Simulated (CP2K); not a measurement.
# C3H7BFP (SMILES F[C@@H]1C[C@H]1BP) at AM1

Aim: a single-point energy of C3H7BFP. 

Program for the calculation: CP2K 2026.2.

5 further runs of the same task are left out: 1 that didn't finish, 4 set aside as unsound or not needed.

## (1) The molecule

The species is C3H7BFP (13 atoms), meant as a singlet with charge 0. As SMILES, `F[C@@H]1C[C@H]1BP`. The coordinates come from a GFN2-xTB relaxation. This is one conformer, not always the lowest.

Bond lengths: F1–C2 1.362 Å, C2–C3 1.476 Å, C2–C4 1.515 Å, C3–C4 1.527 Å, C4–B5 1.546 Å, B5–P6 1.867 Å, C2–H7 1.082 Å, C3–H8 1.078 Å, C3–H9 1.079 Å, C4–H10 1.087 Å, B5–H11 1.172 Å, P6–H12 1.380 Å, P6–H13 1.381 Å. Some angles: F1–C2–C3 118.5°, F1–C2–C4 117.1°, C3–C2–C4 61.4°, C2–C3–C4 60.6°, C2–C4–C3 58.1°, C2–C4–B5 119.7°, C3–C4–B5 121.7°, C4–B5–P6 120.4°, F1–C2–H7 109.9°, C3–C2–H7 121.9°.

## (2) The energy at AM1

molecule.xyz

```xyz
13

F      0.538360    -0.094630     2.606970
C      0.250290    -0.689890     1.416390
C      1.361650    -0.987360     0.491320
C      0.401210     0.155540     0.168280
B     -0.644800     0.042060    -0.964140
P     -1.103080     1.539160    -1.982080
H     -0.591860    -1.359880     1.533230
H      1.302900    -1.886130    -0.101870
H      2.359270    -0.716050     0.799980
H      0.820580     1.134360     0.384820
H     -1.067800    -1.008840    -1.265890
H     -2.467710     1.362100    -2.085640
H     -1.159010     2.509550    -1.001360
```

run.inp

```
&global
 project_name run
 run_type ENERGY
 print_level MEDIUM
&end global

&force_eval
 method QUICKSTEP
 &dft
  # Quickstep
  &qs
   method AM1
   eps_default 1.0E-10
   &se
    &coulomb
     cutoff [angstrom] 50
     rc_range [angstrom] 0
    &end coulomb
    &exchange
     cutoff [angstrom] 50
     rc_range [angstrom] 0
    &end exchange
   &end se
  &end qs
  # no periodic images
  &poisson
   periodic NONE
   poisson_solver ANALYTIC
  &end poisson
  # SCF settings
  &scf
   scf_guess ATOMIC
   eps_scf 1.0E-06
   max_scf 30
   &ot
    minimizer DIIS
    preconditioner FULL_ALL
   &end ot
   &outer_scf
    eps_scf 1.0E-06
    max_scf 8
   &end outer_scf
  &end scf
  &print
   &moments
    periodic F
    reference COM
    max_moment 1
   &end moments
   &mo_cubes
    nlumo 5
    nhomo -1
    write_cube F
   &end mo_cubes
   &hirshfeld OFF
   &end hirshfeld
  &end print
 &end dft
 &subsys
  &cell
   abc 14.8 14.4 14.7
   periodic NONE
  &end cell
  &topology
   coord_file_name molecule.xyz
   coord_file_format XYZ
   &center_coordinates
   &end center_coordinates
  &end topology
 &end subsys
&end force_eval
```

The run is started by

```bash
$ OMP_NUM_THREADS=1 cp2k.psmp -i run.inp > run.out 2>&1
```

Output:

```text
CP2K| version string:                                       CP2K version 2026.2
 CP2K| Input file name                                                   run.inp

 GLOBAL| Basis set file name                                           BASIS_SET
 GLOBAL| Potential file name                                           POTENTIAL
 GLOBAL| Coordinate file name                                       molecule.xyz
 GLOBAL| Method name                                                        CP2K
 GLOBAL| Project name                                                        run
 GLOBAL| Run type                                                         ENERGY
 GLOBAL| FFT library                                                       FFTW3
 GLOBAL| Diagonalization library                                       ScaLAPACK
 GLOBAL| Global print level                                               MEDIUM
 GLOBAL| Total number of message passing processes                             1
 GLOBAL| Number of threads for this process                                    1
 GLOBAL| CPU model name                                                  UNKNOWN

 CELL| Volume [angstrom^3]:                                          3132.864000
 CELL| Vector a [angstrom]:      14.800     0.000     0.000   |a| =    14.800000
 CELL| Vector b [angstrom]:       0.000    14.400     0.000   |b| =    14.400000
 CELL| Vector c [angstrom]:       0.000     0.000    14.700   |c| =    14.700000
 CELL| Angle (b,c), alpha [degree]:                                    90.000000
 CELL| Angle (a,c), beta  [degree]:                                    90.000000
 CELL| Angle (a,b), gamma [degree]:                                    90.000000
 CELL| Numerically orthorhombic:                                             YES
 CELL| Periodicity                                                          NONE

 GENERATE|  Preliminary Number of Bonds generated:                             0
 GENERATE|  Achieved consistency in connectivity generation.

                                   2008 - 2015

 SEMIEMPIRICAL|                             Coulomb Integral cutoff/taper values
 SEMIEMPIRICAL| Cutoff [a.u.]                                             94.486
 SEMIEMPIRICAL| Taper  [a.u.]                                             94.486
 SEMIEMPIRICAL| Range  [a.u.]                                              0.000

 SEMIEMPIRICAL|                            Exchange Integral cutoff/taper values
 SEMIEMPIRICAL| Cutoff [a.u.]                                             94.486
 SEMIEMPIRICAL| Taper  [a.u.]                                             94.486
 SEMIEMPIRICAL| Range  [a.u.]                                              0.000

 ATOMIC KIND INFORMATION

  1. Atomic kind: F                                     Number of atoms:       1

     Orbital Basis Set                                           Fluorine_STO-6G

       Number of orbital shell sets:                                           2
       Number of orbital shells:                                               2
       Number of primitive Cartesian functions:                               12
       Number of Cartesian basis functions:                                    4
       Number of spherical basis functions:                                    4
       Norm type:                                                              2

     AE Potential information for                                       Fluorine
       Gaussian exponent of the core charge distribution:               3.858025
       Electronic configuration (s p d ...):                       2   5   0   0

  2. Atomic kind: C                                     Number of atoms:       3

     Orbital Basis Set                                             Carbon_STO-6G

       Number of orbital shell sets:                                           2
       Number of orbital shells:                                               2
       Number of primitive Cartesian functions:                               12
       Number of Cartesian basis functions:                                    4
       Number of spherical basis functions:                                    4
       Norm type:                                                              2

     AE Potential information for                                         Carbon
       Gaussian exponent of the core charge distribution:               3.373250
       Electronic configuration (s p d ...):                       2   2   0   0

  3. Atomic kind: B                                     Number of atoms:       1

     Orbital Basis Set                                              Boron_STO-6G

       Number of orbital shell sets:                                           2
       Number of orbital shells:                                               2
       Number of primitive Cartesian functions:                               12
       Number of Cartesian basis functions:                                    4
       Number of spherical basis functions:                                    4
       Norm type:                                                              2

     AE Potential information for                                          Boron
       Gaussian exponent of the core charge distribution:               2.974420
       Electronic configuration (s p d ...):                       2   1   0   0

  4. Atomic kind: P                                     Number of atoms:       1

     Orbital Basis Set                                         Phosphorus_STO-6G

       Number of orbital shell sets:                                           2
       Number of orbital shells:                                               2
       Number of primitive Cartesian functions:                               12
       Number of Cartesian basis functions:                                    4
       Number of spherical basis functions:                                    4
       Norm type:                                                              2

     AE Potential information for                                     Phosphorus
       Gaussian exponent of the core charge distribution:               1.779993
       Electronic configuration (s p d ...):                       2   3   0   0

  5. Atomic kind: H                                     Number of atoms:       7

     Orbital Basis Set                                           Hydrogen_STO-6G

       Number of orbital shell sets:                                           1
       Number of orbital shells:                                               1
       Number of primitive Cartesian functions:                                6
       Number of Cartesian basis functions:                                    1
       Number of spherical basis functions:                                    1
       Norm type:                                                              2

     AE Potential information for                                       Hydrogen
       Gaussian exponent of the core charge distribution:              12.500000
       Electronic configuration (s p d ...):                       1   0   0   0

 MOLECULE KIND INFORMATION

 All atoms are their own molecule, skipping detailed information

 TOTAL NUMBERS AND MAXIMUM NUMBERS

  Total number of            - Atomic kinds:                                   5
                             - Atoms:                                         13
                             - Shell sets:                                    19
                             - Shells:                                        19
                             - Primitive Cartesian functions:                114
                             - Cartesian basis functions:                     31
                             - Spherical basis functions:                     31

  Maximum angular momentum of the orbital basis functions:                     1

 MODULE QUICKSTEP: ATOMIC COORDINATES IN ANGSTROM

   Atom Kind Element         X             Y             Z       Z(eff)     Mass
      1    1 F     9      7.992580      6.793660      9.696305   7.0000  18.9984
      2    2 C     6      7.704510      6.198400      8.505725   4.0000  12.0107
      3    2 C     6      8.815870      5.900930      7.580655   4.0000  12.0107
[... 9 lines of this table left out ...]
     13    5 H     1      6.295210      9.397840      6.087975   1.0000   1.0079

 SCF PARAMETERS         Density guess:                                    ATOMIC
                        --------------------------------------------------------
                        max_scf:                                              30
                        max_scf_history:                                       0
                        max_diis:                                              4
                        --------------------------------------------------------
                        eps_scf:                                        1.00E-06
                        eps_scf_history:                                0.00E+00
                        eps_diis:                                       0.00E+00
                        eps_eigval:                                     1.00E-05
                        --------------------------------------------------------
                        level_shift [a.u.]:                             0.000000
                        --------------------------------------------------------
                        Outer loop SCF in use
                        No variables optimised in outer loop
                        eps_scf                                         1.00E-06
                        max_scf                                                8
                        No outer loop optimization
                        step_size                                       5.00E-01

 PW_GRID| Information for grid number                                          1
 PW_GRID| Cutoff [a.u.]                                                      1.0
 PW_GRID| spherical cutoff:                                                   NO
 PW_GRID|   Bounds   1             -7       7                Points:          15
 PW_GRID|   Bounds   2             -7       7                Points:          15
 PW_GRID|   Bounds   3             -7       7                Points:          15
 PW_GRID| Volume element (a.u.^3)   6.264         Volume (a.u.^3)     21141.6145
 PW_GRID| Grid span                                                    FULLSPACE

 POISSON| Solver                                                        ANALYTIC
 POISSON| Periodicity                                                       NONE

 Extrapolation method: initial_guess

 Number of electrons:                                                         34
 Number of occupied orbitals:                                                 17
 Number of molecular orbitals:                                                17

 Number of orbital functions:                                                 31
 Number of independent orbital functions:                                     31

 SCF WAVEFUNCTION OPTIMIZATION

  ----------------------------------- OT ---------------------------------------
  Minimizer      : DIIS                : direct inversion
                                         in the iterative subspace
                                         using   7 DIIS vectors
                                         safer DIIS on
  Preconditioner : FULL_ALL            : diagonalization, state selective
  Precond_solver : DEFAULT
  stepsize       :    0.15000000                  energy_gap     :    0.08000000
  eps_taylor     :   0.10000E-15                  max_taylor     :             4
  ----------------------------------- OT ---------------------------------------

  Step     Update method      Time    Convergence         Total energy    Change
  ------------------------------------------------------------------------------
     1 OT DIIS     0.15E+00    0.0     0.28722431       -35.0324235935 -3.50E+01
     2 OT DIIS     0.15E+00    0.0     0.18524502       -39.4439715774 -4.41E+00
     3 OT DIIS     0.15E+00    0.0     0.12605356       -40.8108865996 -1.37E+00
[... 26 lines of this table left out ...]
    30 OT DIIS     0.15E+00    0.0     0.00071807       -42.6542072609 -1.39E-04

  Leaving inner SCF loop after reaching    30 steps.

  Core-core repulsion energy [eV]:                           2694.67726337482327
  Core Hamiltonian energy [eV]:                             -1833.81022972486653
  Two-electron integral energy [eV]:                        -4043.09408104584418
  Electronic energy [eV]:                                   -3855.35727024778862

  Total energy [eV]:                                        -1160.68000687296512

  Atomic reference energy [eV]:                              1160.69470416049353
  Heat of formation [kcal/mol]:                                 0.33892752890182

  outer SCF iter =    1 RMS gradient =   0.72E-03 energy =        -42.6542072609

  ----------------------------------- OT ---------------------------------------
  Minimizer      : DIIS                : direct inversion
                                         in the iterative subspace
                                         using   7 DIIS vectors
                                         safer DIIS on
  Preconditioner : FULL_ALL            : diagonalization, state selective
  Precond_solver : DEFAULT
  stepsize       :    0.15000000                  energy_gap     :    0.08000000
  eps_taylor     :   0.10000E-15                  max_taylor     :             4
  ----------------------------------- OT ---------------------------------------

  Step     Update method      Time    Convergence         Total energy    Change
  ------------------------------------------------------------------------------
     1 OT DIIS     0.15E+00    0.0     0.00480820       -42.6543215162 -1.14E-04
     2 OT DIIS     0.15E+00    0.0     0.00289300       -42.6557806521 -1.46E-03
     3 OT DIIS     0.15E+00    0.0     0.00059049       -42.6566354020 -8.55E-04
[... 6 lines of this table left out ...]
    10 OT DIIS     0.15E+00    0.0     0.00000052       -42.6566799918 -2.76E-10

  *** SCF run converged in    10 steps ***

  Core-core repulsion energy [eV]:                           2694.67726337482327
  Core Hamiltonian energy [eV]:                             -1833.28164862172366
  Two-electron integral energy [eV]:                        -4044.28581611220352
  Electronic energy [eV]:                                   -3855.42455667782588

  Total energy [eV]:                                        -1160.74729330300192

  Atomic reference energy [eV]:                              1160.69470416049353
  Heat of formation [kcal/mol]:                                -1.21273453233629

  outer SCF iter =    2 RMS gradient =   0.52E-06 energy =        -42.6566799918
  outer SCF loop converged in   2 iterations or   40 steps

 POPULATION ANALYSIS

  # Atom   Element   Kind        Atomic population                    Net charge
       1      F         1                 7.143300                     -0.143300
       2      C         2                 3.967897                      0.032103
       3      C         2                 4.192432                     -0.192432
[... 9 lines of this table left out ...]
      13      H         5                 0.929320                      0.070680
 # Total charge                          34.000000                      0.000000

 SE_DIPOLE| Dipole type                                             non-periodic
 SE_DIPOLE| Moment [a.u.]           0.47154584       0.59419187      -0.54728505
 SE_DIPOLE| Moment [Debye]          1.19854986       1.51028493      -1.39105971
 SE_DIPOLE| Derivative [a.u.]       0.00000000       0.00000000       0.00000000

 *** WARNING in qs_scf_post_se.F:140 :: Printing of MO cube files not ***
 *** implemented for Semi-Empirical method.                           ***

 ENERGY| Total FORCE_EVAL ( QS ) energy [hartree]            -42.656679991794391

 MEMORY| Estimated peak process memory [MiB]                                 139

 -------------------------------------------------------------------------------
 ----                             MULTIGRID INFO                            ----
 -------------------------------------------------------------------------------
 total grid count     :          2970              cutoff [a.u.]            1.00

 -------------------------------------------------------------------------------
 -                                                                             -
 -                                T I M I N G                                  -
 -                                                                             -
 -------------------------------------------------------------------------------
 SUBROUTINE                       CALLS  ASD         SELF TIME        TOTAL TIME
                                MAXIMUM       AVERAGE  MAXIMUM  AVERAGE  MAXIMUM
 CP2K                                 1  1.0    0.003    0.003    0.358    0.358
 qs_energies                          1  2.0    0.000    0.000    0.350    0.350
 scf_env_do_scf                       1  3.0    0.000    0.000    0.347    0.347
 scf_env_do_scf_inner_loop           40  4.0    0.002    0.002    0.336    0.336
 qs_scf_new_mos                      40  5.0    0.000    0.000    0.303    0.303
 qs_scf_loop_do_ot                   40  6.0    0.000    0.000    0.303    0.303
 ot_scf_mini                         40  7.0    0.000    0.000    0.289    0.289
 dbcsr_multiply_generic             901 10.3    0.016    0.016    0.262    0.262
 ot_mini                             40  8.0    0.000    0.000    0.200    0.200
 qs_ot_get_derivative                40  9.0    0.000    0.000    0.154    0.154
 make_m2s                          1802 11.3    0.007    0.007    0.109    0.109
 qs_ot_get_derivative_diag           29 10.0    0.000    0.000    0.085    0.085
 multiply_cannon                    901 11.3    0.045    0.045    0.075    0.075
 qs_ot_get_p                         42  7.9    0.000    0.000    0.067    0.067
 make_images                       1802 12.3    0.021    0.021    0.059    0.059
 -------------------------------------------------------------------------------

 -------------------------------------------------------------------------------
```

It took 0.58 s on 1 thread of Arm Neoverse V1, shared host.

## (3) Outcome

Level: AM1.

| quantity | value |
| --- | --- |
| total energy | -42.65668 Eh |
| dipole moment | 2.38 D |
| heat of formation | -1.2 kcal/mol |
